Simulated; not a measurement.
# MnRe3: one candidate structure

Aim: relax MnRe3 from this start, BiF3 (D0_3) type (Fm-3m, No. 225), and see where it ends.

Computed with an electronic-structure code (DFT PBE, scalar-relativistic, plane waves, PAW, unless a step's input says otherwise).

### Step 1. The system as given

The structure is cubic, space group Fm-3m (No. 225). Conventional cell: a = 6.353 Å, b = 6.353 Å, c = 6.353 Å, α = 90.00°, β = 90.00°, γ = 90.00°. Mn (site symmetry m-3m) is surrounded by 8 Re at 2.75 Å. Re (site symmetry m-3m) is surrounded by 8 Re at 2.75 Å. Around Re (site symmetry -43m) lie 4 Mn at 2.75 Å and 4 Re at 2.75 Å.

Structure file:

```
Mn Re
1.0
     0.00000    3.17626    3.17626
     3.17626    0.00000    3.17626
     3.17626    3.17626    0.00000
Mn Re
1 3
Direct
  0.00000 0.00000 0.00000
  0.50000 0.50000 0.50000
  0.25000 0.25000 0.25000
  0.75000 0.75000 0.75000
```

This is candidate A: BiF3 (D0_3) type (Fm-3m, No. 225).

### Step 2. Quick check of gap, pressure and forces (candidate A)

Contents of input.yaml:

```yaml
crystal:
  lattice:
    - [0.0, 3.1762608156, 3.1762608156]
    - [3.1762608156, 0.0, 3.1762608156]
    - [3.1762608156, 3.1762608156, 0.0]
  atoms:
    - { symbol: Mn, position: [0.0, 0.0, 0.0], spin: 4.0 }
    - { symbol: Re, position: [0.5, 0.5, 0.5] }
    - { symbol: Re, position: [0.25, 0.25, 0.25] }
    - { symbol: Re, position: [0.75, 0.75, 0.75] }
basis:
  ecutwfc: 420
kpoints:
  mp_grid: { grid: [6, 6, 6] }
hamiltonian:
  xc: pbe
scf:
  occupations: { method: gaussian, width: 0.1 }
  lower_state_search: "off"
output:
  forces: true
  stress: true
  eigenvalues: true
  populations: true
magnetization:
  spin_polarized: true
```

Run with:

```bash
dft run input.yaml --threads 1 --pin off --max-ram 2560MiB --backend cpu --events-out ev --progress --plain --runs-dir out
```

The log of the run, cut to the lines that bear on the results:

```text
Warning: RAYON_NUM_THREADS=1 ignored (pool sized by the plan → 1); use --threads N
[...]
Pseudopotentials: kind: paw
Pseudopotential: Mn, paw, valence charge 15, recommended cutoff 420 eV (normal), Mn.paw
Pseudopotential: Re, paw, valence charge 15, recommended cutoff 420 eV (normal), Re.paw
Functional definition: PBE
[...]
Crystal: 4 atoms, lattice volume = 64.088 Å³
Basis set: ecut = 420 eV, 1243 PW (Γ), exchange–correlation on 64×64×64 points (8 copies of the dense FFT grid, shifted against one another)
Bands: 39, of which v1, the nominal top of the filled ones, is band 30 counted from 1 (29 counted from 0)
Symmetry: 48 space group operations
Space group: Fm-3m (ITA 225), of the structure as read, at distance tolerance 4.0e-5 Å
Magnetic group: BNS 225.116 (UNI 1618), of the structure as read, at distance tolerance 4.0e-5 Å
k-points: 16 of 216
[...]
Starting moments: Σ|m| = 4 μB on 1 of 4 sites
[...]
SCF iter   1: F=—  HF=-36502.970108 eV  |F-HF|=—  |Δ(HF+E_count)|=         —  Δρ=5.81e-2 (↑3.50e-2 ↓5.81e-2)  dr2=6.15e0  dr2_m=2.96e-1  M=3.400 μB ∫|m|=3.603 μB  β_m=0.30  ethr=3.10e-3  ⟨swp⟩=4.7  Hψ=3892  notcnv=0
[...]
spin=Collinear: Kerker preconditioning applied to the charge; magnetization (m = ρ↑ − ρ↓) channel mixes plain (no charge-response kernel on spin).
[...]
SCF converged after 15 iterations
an eigenvalue changed by more than its tolerance at an iteration that met the thresholds in force, so the SCF went on 2 times, its first undamped step at iteration 13: the last check found none over its tolerance
Magnetization: 3.3244 μB (31.6622 up, 28.3378 down)
Absolute magnetization: 3.6353 μB (∫|ρ↑−ρ↓|, with the PAW one-centre terms)
Spin contamination: 0.3510 ħ² per cell (⟨S²⟩ above its minimum at these occupations)
Per-site moments (μB) at R_I (Å): [(3.1356247088294875, 1.1346730540838055), (0.09102157243167561, 1.1346730540838055), (0.017701048278875593, 1.1346730540838057), (0.01770104827887563, 1.1346730540838055)]
Free energy (F): -36501.998408 eV
[...]
E sigma→0 (E₀):  -36501.989866 eV
Entropy (-TS):   -0.017084 eV (-4.271 meV/atom)
Fermi energy:    19.998608 eV
[...]
--- Forces (eV/Å), atoms counted from 1 ---
  atom   1  Mn    -0.00000000    -0.00000000     0.00000000
  atom   2  Re     0.00000000    -0.00000000     0.00000000
  atom   3  Re    -0.00000000     0.00000000    -0.00000000
  atom   4  Re    -0.00000000     0.00000000    -0.00000000
[...]
--- Stress (GPa, compression-positive) ---
      -24.328708       0.000000       0.000000
        0.000000     -24.328708       0.000000
       -0.000000       0.000000     -24.328708
  P = ⅓ Tr σ = -24.3287 GPa (-243.287 kbar)
--- Band table (eV; the first three rows and the last of 32) ---
[...]
--- Löwdin populations: 4 sites ---
  site symbol       q [e]    m [muB]
     0     Mn     14.5385     3.2464
     1     Re     14.7806     0.0968
     2     Re     14.9455     0.0038
     3     Re     14.9455     0.0038
  spilling = 0.013163 (of n_electrons = 60.000000)
```

Wall time 7 s (1 thread of Intel Xeon Platinum 8488C (Sapphire Rapids), shared host); peak memory 0.41 GiB.

By site:

```csv
atom,moment in the atom's sphere (μB),Löwdin electrons
Mn1,3.14,14.54
Re2,0.09,14.78
Re3,0.02,14.95
Re4,0.02,14.95
```

The Löwdin counts miss 0.79 of the 60 electrons, which the atomic orbitals do not span, so they are no charges.

The probe gives pressure -24.3 GPa, largest force 0.00 eV/Å, gap on this mesh none (metal). Stress or forces are large, so a loose relaxation on a coarse mesh comes first.

### Step 3. A loose first relaxation (candidate A)

input.yaml: that of step 2 with these lines changed.

```diff
@@ -6,3 +6,3 @@
   atoms:
-    - { symbol: Mn, position: [0.0, 0.0, 0.0], spin: 4.0 }
+    - { symbol: Mn, position: [0.0, 0.0, 0.0], spin: 3.45 }
     - { symbol: Re, position: [0.5, 0.5, 0.5] }
@@ -26 +26,6 @@
   spin_polarized: true
+relax:
+  adjacent_minimum: "off"
+  f_tol: 0.04
+  max_steps: 70
+  cell: { stress_tol: 0.4 }
```

Run with:

```bash
dft run input.yaml --threads 1 --pin off --max-ram 2560MiB --backend cpu --events-out ev --progress --plain --runs-dir out
```

The log of the run:

```text
Warning: RAYON_NUM_THREADS=1 ignored (pool sized by the plan → 1); use --threads N
Engine: dft, x86_64-unknown-linux-gnu
[... 4 set-up lines as earlier in the session ...]
  parameter kappa = 0.804
  parameter beta = 0.06672455060314922
  exchange = pbe_x(kappa = kappa, mu = beta*pi^2/3)
  correlation = pbe_c(beta = beta)
Crystal: 4 atoms, lattice volume = 64.088 Å³
Basis set: ecut = 420 eV, 1243 PW (Γ), exchange–correlation on 64×64×64 points (8 copies of the dense FFT grid, shifted against one another)
Bands: 39, of which v1, the nominal top of the filled ones, is band 30 counted from 1 (29 counted from 0)
[... 2 set-up lines as earlier in the session ...]
Magnetic group: BNS 225.116 (UNI 1618), of the structure as read, at distance tolerance 4.0e-5 Å
k-points: 16 of 216
Non-local potential: Mn, projectors of the file, l = 0: 3, l = 1: 2, l = 2: 3, l = 3: 1
Non-local potential: Re, projectors of the file, l = 0: 3, l = 1: 2, l = 2: 2, l = 3: 1
PAW form: soft (Blöchl's): semilocal exchange-correlation on the pseudo side does not see the compensation charge
PAW one-centre angular grid: Mn, 590 points (default); XC on 64 Gauss nodes
PAW one-centre angular grid: Re, 590 points (default); XC on 64 Gauss nodes
Initial density: superposition of atomic densities (chi_scale 0.1, normalization cell)
Starting moments: Σ|m| = 3.45 μB on 1 of 4 sites
Initial wavefunctions: pseudopotential atomic-orbital guess
Functional: x = pbe(κ = 0.804, μ = 0.2195149727645171), c = pbe(β = 0.06672455060314922)
SCF iter   1: F=—  HF=-36503.091758 eV  |F-HF|=—  |Δ(HF+E_count)|=         —  Δρ=5.45e-2 (↑3.98e-2 ↓5.45e-2)  dr2=7.48e0  dr2_m=1.06e-1  M=3.114 μB ∫|m|=3.305 μB  β_m=0.30  ethr=3.10e-3  ⟨swp⟩=4.6  Hψ=3886  notcnv=0
preconditioner: auto → Kerker (q_TF=auto, 2.698 Å⁻¹)  [metal: Δε(μ)=0.027 eV  Ē_g=5.339 eV  σ=0.100 eV  W_gap=0.15  n_scr=14 (ndim 8)  ℏωp=24.5 eV  f_vac=0.000  D(μ)=3.79/eV (n_scr^D=26)]
spin=Collinear: Kerker preconditioning applied to the charge; magnetization (m = ρ↑ − ρ↓) channel mixes plain (no charge-response kernel on spin).
SCF iter   2: F=—  HF=-36502.453190 eV  |F-HF|=—  |Δ(HF+E_count)|=   6.39e-1  Δρ=3.62e-2 (↑3.62e-2 ↓2.81e-2)  dr2=2.00e0  dr2_m=4.45e-2  M=3.267 μB ∫|m|=3.467 μB  β_m=0.30  ethr=3.10e-3  ⟨swp⟩=2.2  Hψ=1855  notcnv=0  defer=51
SCF iter   3: F=—  HF=-36502.191417 eV  |F-HF|=—  |Δ(HF+E_count)|=   2.62e-1  Δρ=2.11e-2 (↑1.80e-2 ↓2.11e-2)  dr2=1.01e0  dr2_m=1.56e-2  M=3.265 μB ∫|m|=3.503 μB  β_m=0.30  ethr=3.10e-3  ⟨swp⟩=2.1  Hψ=1648  notcnv=0  defer=51
SCF iter   4: F=—  HF=-36501.985615 eV  |F-HF|=—  |Δ(HF+E_count)|=   2.06e-1  Δρ=5.82e-3 (↑5.82e-3 ↓5.47e-3)  dr2=4.94e-2  dr2_m=7.21e-3  M=3.329 μB ∫|m|=3.577 μB  β_m=0.30  ethr=1.69e-3  ⟨swp⟩=2.0  Hψ=1997  notcnv=0  defer=53
SCF iter   5: F=—  HF=-36501.990735 eV  |F-HF|=—  |Δ(HF+E_count)|=   5.12e-3  Δρ=4.11e-3 (↑3.31e-3 ↓4.11e-3)  dr2=1.49e-2  dr2_m=4.25e-3  M=3.348 μB ∫|m|=3.596 μB  β_m=0.30  ethr=8.23e-5  ⟨swp⟩=2.0  Hψ=1602  notcnv=0  defer=54
Mixer restart at iter 5: flushing history
spin-set hold released at iteration 5 (the charge has settled, or the pull on large starting moments outlasts its swing): the magnetisation degrees of freedom join the quasi-Newton model from the next iteration; the mixer history was flushed
SCF iter   6: F=—  HF=-36501.993446 eV  |F-HF|=—  |Δ(HF+E_count)|=   2.71e-3  Δρ=2.98e-3 (↑2.98e-3 ↓2.69e-3)  dr2=3.89e-3  dr2_m=2.53e-3  M=3.339 μB ∫|m|=3.599 μB  β_m=0.48  ethr=2.49e-5  ⟨swp⟩=1.3  Hψ=1218  notcnv=0  defer=54
SCF iter   7: F=—  HF=-36501.996601 eV  |F-HF|=—  |Δ(HF+E_count)|=   3.16e-3  Δρ=1.85e-3 (↑1.64e-3 ↓1.85e-3)  dr2=3.87e-3  dr2_m=8.41e-4  M=3.333 μB ∫|m|=3.606 μB  β_m=0.62  ethr=6.48e-6  ⟨swp⟩=2.0  Hψ=2169  notcnv=0  defer=54
SCF iter   8: F=—  HF=-36501.998453 eV  |F-HF|=—  |Δ(HF+E_count)|=   1.85e-3  Δρ=1.10e-3 (↑9.39e-4 ↓1.10e-3)  dr2=2.61e-3  dr2_m=7.72e-5  M=3.330 μB ∫|m|=3.616 μB  β_m=0.56  ethr=6.45e-6  ⟨swp⟩=2.1  Hψ=1581  notcnv=0  defer=54
SCF iter   9: F=—  HF=-36501.998389 eV  |F-HF|=—  |Δ(HF+E_count)|=   6.36e-5  Δρ=3.93e-4 (↑1.82e-4 ↓3.93e-4)  dr2=1.37e-4  dr2_m=2.57e-5  M=3.325 μB ∫|m|=3.617 μB  β_m=0.78  ethr=4.36e-6  ⟨swp⟩=1.4  Hψ=1269  notcnv=0  defer=54
SCF iter  10: F=—  HF=-36501.998409 eV  |F-HF|=—  |Δ(HF+E_count)|=   2.04e-5  Δρ=1.29e-4 (↑1.29e-4 ↓7.23e-5)  dr2=2.76e-5  dr2_m=9.41e-7  M=3.324 μB ∫|m|=3.617 μB  β_m=0.89  ethr=2.29e-7  ⟨swp⟩=2.2  Hψ=1556  notcnv=0  defer=54
SCF iter  11: F=—  HF=-36501.998408 eV  |F-HF|=—  |Δ(HF+E_count)|=   1.12e-6  Δρ=4.57e-5 (↑4.57e-5 ↓1.81e-5)  dr2=2.22e-6  dr2_m=1.87e-7  M=3.324 μB ∫|m|=3.617 μB  β_m=0.88  ethr=4.60e-8  ⟨swp⟩=1.1  Hψ=1224  notcnv=0  defer=54
iter 12 did not close the SCF: its close was put off until two iterations running show no level that it waits for move by more than its bar (scf_convergence_deferred on its scf_iter line)
SCF iter  12: F=-36501.998408 eV  HF=-36501.998408 eV  |F-HF|=6.88e-8  |Δ(HF+E_count)|=   1.35e-7  Δρ=6.11e-6 (↑5.05e-6 ↓6.11e-6)  dr2=8.19e-8  dr2_m=4.16e-9  M=3.324 μB ∫|m|=3.617 μB  β_m=0.94  ethr=1.67e-10  ⟨swp⟩=8.1  Hψ=4957  notcnv=0
iter 13 did not close the SCF: its close was put off until two iterations running show no level that it waits for move by more than its bar (scf_convergence_deferred on its scf_iter line)
SCF iter  13: F=-36501.998408 eV  HF=-36501.998408 eV  |F-HF|=7.75e-9  |Δ(HF+E_count)|=  4.44e-10  Δρ=1.95e-6 (↑1.95e-6 ↓1.56e-6)  dr2=8.20e-9  dr2_m=4.21e-10  M=3.324 μB ∫|m|=3.617 μB  β_m=0.97  ethr=1.37e-10  ⟨swp⟩=2.0  Hψ=2975  notcnv=0
SCF iter  14: F=-36501.998408 eV  HF=-36501.998408 eV  |F-HF|=1.46e-11  |Δ(HF+E_count)|=  2.18e-11  Δρ=4.53e-7 (↑2.66e-7 ↓4.53e-7)  dr2=5.30e-11  dr2_m=6.99e-11  M=3.324 μB ∫|m|=3.617 μB  ethr=1.37e-11  ⟨swp⟩=1.1  Hψ=2672  notcnv=0
SCF 1 converged in 14 iterations: F = -36501.998408 eV  dr2 = 5.30e-11
relax step   1: F+E_penalty+E_count = -36501.99840822 eV  Δ(F+E_penalty+E_count) = +0.000e0 eV  max|allowed force component| = 3.180e-18 eV/Å  Δτ_max = 0.0000 Å  P = -24.329 GPa  Ω = 64.088 Å³  (14 SCF iters, dr2 threshold 1.00e-7 eV, accepted)
[... 22 lines left out ...]
relax step   2: F+E_penalty+E_count = -36502.42297988 eV  Δ(F+E_penalty+E_count) = -4.246e-1 eV  max|allowed force component| = 1.821e-17 eV/Å  Δτ_max = 0.0000 Å  P = +14.952 GPa  Ω = 55.165 Å³  energy of the carried Pulay correction = +7.588e-3 eV  (11 SCF iters, dr2 threshold 4.00e-7 eV, accepted)
[... 15 lines left out ...]
relax step   3: F+E_penalty+E_count = -36502.52970012 eV  Δ(F+E_penalty+E_count) = -1.067e-1 eV  max|allowed force component| = 2.631e-17 eV/Å  Δτ_max = 0.0000 Å  P = -2.651 GPa  Ω = 58.252 Å³  energy of the carried Pulay correction = +4.838e-3 eV  (9 SCF iters, dr2 threshold 4.00e-7 eV, accepted)
[... 11 lines left out ...]
relax step   4: F+E_penalty+E_count = -36502.53459666 eV  Δ(F+E_penalty+E_count) = -4.897e-3 eV  max|allowed force component| = 1.735e-17 eV/Å  Δτ_max = 0.0000 Å  P = -0.061 GPa  Ω = 57.731 Å³  energy of the carried Pulay correction = +5.292e-3 eV  (6 SCF iters, dr2 threshold 4.00e-7 eV, accepted)
[... 14 lines left out ...]
relax step   5: F+E_penalty+E_count = -36502.52941708 eV  Δ(F+E_penalty+E_count) = +5.180e-3 eV  max|allowed force component| = 2.024e-17 eV/Å  Δτ_max = 0.0000 Å  P = -0.066 GPa  Ω = 57.731 Å³  stress off target by 6.55e-2 GPa  SCF on the basis re-selected at this cell (its energy is not comparable with the rows above)  (8 SCF iters)
basis re-selected at this cell: Δ(F+E_penalty+E_count) = +5.180e-3 eV, ΔP = -0.005 GPa vs the last step (what re-selecting the basis moved, of the pressure what is left beyond the Pulay correction that the steps carried, after the strain that the cell walked since its last selection, with what the two solves' SCF thresholds leave and, on support functions, any second-order correction that the steps lacked; it is no measure of the basis error at this ecutwfc). The dense FFT grid was sized anew with the basis: this SCF ran on 30×30×30 points, the steps before it on 32×32×32, so part of this shift can come from that change (see relax.cell in the input reference). This SCF's stress stands 6.55e-2 GPa from its target on what of the cell is left free (relax.cell.stress_tol is 4.00e-1 GPa) and its largest allowed force component is 2.02e-17 eV/Å (relax.f_tol is 4.00e-2 eV/Å): within both
SCF converged after 8 iterations
Magnetization: 2.9141 μB (31.4570 up, 28.5430 down)
Absolute magnetization: 3.0712 μB (∫|ρ↑−ρ↓|, with the PAW one-centre terms)
Spin contamination: 0.2303 ħ² per cell (⟨S²⟩ above its minimum at these occupations)
Per-site moments (μB) at R_I (Å): [(2.6483391296560237, 1.0958425185527214), (0.05357112078910264, 1.0958425185527216), (0.07093687007997687, 1.0958425185527219), (0.07093687007997646, 1.0958425185527214)]
Free energy (F): -36502.529417 eV
Harris-Foulkes:  -36502.529417 eV  (|F-HF|=1.82e-10)
Internal energy: -36502.514349 eV  (E = F + TS)
E sigma→0 (E₀):  -36502.521883 eV
Entropy (-TS):   -0.015068 eV (-3.767 meV/atom)
Fermi energy:    22.632453 eV
--- Per-component energies (eV) ---
  E_band       = -430.181888
  E_kinetic    = 1924.810018
  E_local      = -4094.611392  (includes V_loc(G=0)·N_el)
  E_nonlocal   = 388.178490
  E_hartree    = 1568.830584
  E_xc         = -1324.980542
  E_vxc        = -1056.890018  (∫ρ·V_xc dr)
  E_paw        = -27277.320255  (= ΣΔE_a)
  E_vpaw       = -729.329465  (= ΣTr[D̂ρ^β])
  E_aug_tail   = -0.000235  (compensation charges beyond the density's cutoff)
  E_ewald      = -7687.421018
  E_smearing   = -0.015068  (= −TS)
  E_closure    = 0.000000  (closes the sum)
  Σ components = -36502.529417   (vs F -36502.529417, Δ=0.00e0)
--- Forces (eV/Å), atoms counted from 1 ---
  atom   1  Mn     0.00000000    -0.00000000     0.00000000
  atom   2  Re     0.00000000     0.00000000    -0.00000000
  atom   3  Re    -0.00000000    -0.00000000    -0.00000000
  atom   4  Re     0.00000000     0.00000000     0.00000000
  max |Σ_I F_I| component: 2.31e-18 eV/Å
--- Stress (GPa, compression-positive) ---
       -0.065521       0.000000       0.000000
        0.000000      -0.065521       0.000000
        0.000000       0.000000      -0.065521
  P = ⅓ Tr σ = -0.0655 GPa (-0.655 kbar)
--- Band table (eV; the first three rows and the last of 32) ---
  k-point 0 ↑: bands = ["-58.1291", "-57.9421", "-57.6332", "-57.6299", "-26.6959", "-26.6959", "-26.6959", "-20.1494", "-20.1494", "-20.1494", "-19.6473", "-19.6473", "-19.6473", "-19.3048", "-19.3048", "-19.3048", "12.6123", "16.3199", "16.3199", "18.5468", "18.5468", "18.5468", "19.0115", "19.0115", "19.0115", "20.2492", "20.2492", "20.2492", "21.8048", "21.8048", "24.0144", "24.0144", "24.8117", "24.8117", "25.1402", "25.1402", "25.1402", "29.1149", "29.8797"]
[... 3 lines left out ...]
--- Relaxed structure (4 steps of the walk, 4 accepted, 1 SCFs on fresh bases) ---
  F+E_penalty+E_count = -36502.52941708 eV   max|allowed force component| = 2.024e-17 eV/Å   (the final SCF, on the basis selected at the relaxed cell)
  cell:  # Å, volume = 57.7312 Å³
    - [-9.299053968886185e-34, 3.0675635058223096, 3.0675635058223096]
    - [3.0675635058223096, 5.350140643392103e-34, 3.0675635058223096]
    - [3.0675635058223096, 3.0675635058223096, 2.3247634900086124e-34]
  atoms:
    - { symbol: Mn, position: [-6.746232092248393e-34, 8.293617177638386e-34, 2.069572346993829e-34] }
    - { symbol: Re, position: [0.5, 0.5, 0.5] }
    - { symbol: Re, position: [0.25, 0.25, 0.25] }
    - { symbol: Re, position: [0.7500000000000001, 0.7500000000000001, 0.7500000000000001] }
--- Löwdin populations: 4 sites ---
  site symbol       q [e]    m [muB]
     0     Mn     14.6286     2.7452
     1     Re     14.7889     0.0533
     2     Re     14.9255     0.0745
     3     Re     14.9255     0.0745
  spilling = 0.012193 (of n_electrons = 60.000000)
```

Wall time 23 s (1 thread of Intel Xeon Platinum 8488C (Sapphire Rapids), shared host); peak memory 0.43 GiB.

Step by step:

```csv
step,E - E(step 1) (eV/cell),largest force component (eV/Å),pressure (GPa),volume (Å³)
1,0.0000,0.0000,-24.33,64.09
2,-0.4246,0.0000,14.95,55.16
3,-0.5313,0.0000,-2.65,58.25
4,-0.5362,0.0000,-0.06,57.73
5,-0.5310,0.0000,-0.07,57.73
```

Step 1 is the start. Step 5 repeats the geometry before it on a plane-wave basis chosen anew for that cell, so its energy need not be comparable with the rows above.

Lengths and angles in the start's conventional setting:

|  | before | after | change |
| --- | --- | --- | --- |
| a (Å) | 6.353 | 6.135 | -3.4 % |
| b (Å) | 6.353 | 6.135 | -3.4 % |
| c (Å) | 6.353 | 6.135 | -3.4 % |
| volume (Å³/atom) | 16.02 | 14.43 | -9.9 % |
| shortest distance (Å) | 2.751 | 2.657 | -3.4 % |
| space group (0.01 Å) | Fm-3m | Fm-3m | same |

The run keeps the 48 symmetry operations of the start, so it could not have lowered the symmetry.

By site:

```csv
atom,moment in the atom's sphere (μB),Löwdin electrons
Mn1,2.65,14.63
Re2,0.05,14.79
Re3,0.07,14.93
Re4,0.07,14.93
```

The Löwdin counts miss 0.73 of the 60 electrons, which the atomic orbitals do not span, so they are no charges.

(Continued in part 2 of 2.)
